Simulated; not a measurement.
# AlAs: the cost of one run

Program: an electronic-structure code. Level of theory: DFT PBE+D3(BJ), scalar-relativistic, plane waves, PAW. These are calculated values, not measurements.

29 further runs of the same task are left out: 29 set aside as unsound or not needed.

**1. Starting point**

Symmetry: P3m1, No. 156, trigonal system. Conventional cell: a = 4.038 Å, b = 4.038 Å, c = 28.000 Å, α = 90.00°, β = 90.00°, γ = 120.00°. Al (site symmetry 3m) has 3 As at 2.38 Å as nearest neighbours. Around As (site symmetry 3m) lie 3 Al at 2.38 Å.

Structure file:

```
CELL_PARAMETERS angstrom
4.03835 0.00000 0.00000
-2.01917 3.49731 0.00000
0.00000 0.00000 28.00000
ATOMIC_POSITIONS crystal
Al 0.33333 0.66667 0.50821
As 0.66667 0.33333 0.49179
```

This sheet was relaxed beforehand with the same method; its gap on the mesh is 1.81 eV.

**2. Setting up the map**

Atoms count from 1 in the order of the input.

The lattice constant and the buckling of a sheet are varied, nothing relaxed.

First coordinate, lattice constant a of the sheet (both vectors scaled alike): 8 values from 3.735 to 4.281 Å. Second coordinate, buckling: height of Al1 above As2: 8 values from 0.000 to 1.000 Å.

Nothing else is relaxed. Points are written as (first, second).

**3. The run at (3.735 Å, 0.000 Å)**

The sheet is isolated along c: the input cuts the Coulomb interaction between periodic copies.

input.yaml reads:

```yaml
crystal:
  lattice:
    - [3.735, 0.0, 0.0]
    - [-1.8675, 3.2346048831, 0.0]
    - [0.0, 0.0, 28.0]
  atoms:
    - { symbol: Al, position: [0.3333333333, 0.6666666667, 0.5] }
    - { symbol: As, position: [0.6666666667, 0.3333333333, 0.5] }
  periodic: [true, true, false]
basis:
  ecutwfc: 420
kpoints:
  mp_grid: { grid: [9, 9, 1] }
hamiltonian:
  xc: pbe
  dispersion: d3bj
scf:
  occupations: { method: gaussian, width: 0.02 }
output:
  forces: true
  stress: true
  eigenvalues: true
```

Started as:

```bash
> dft run input.yaml --threads 1 --pin off --max-ram 3072MiB --backend cpu --events-out ev --progress --plain --runs-dir out
```

**Question.** How long does this run take on 1 thread of Arm Neoverse V2, shared host, and how much memory does it need?

About 5 s, with a peak of 0.41 GiB.
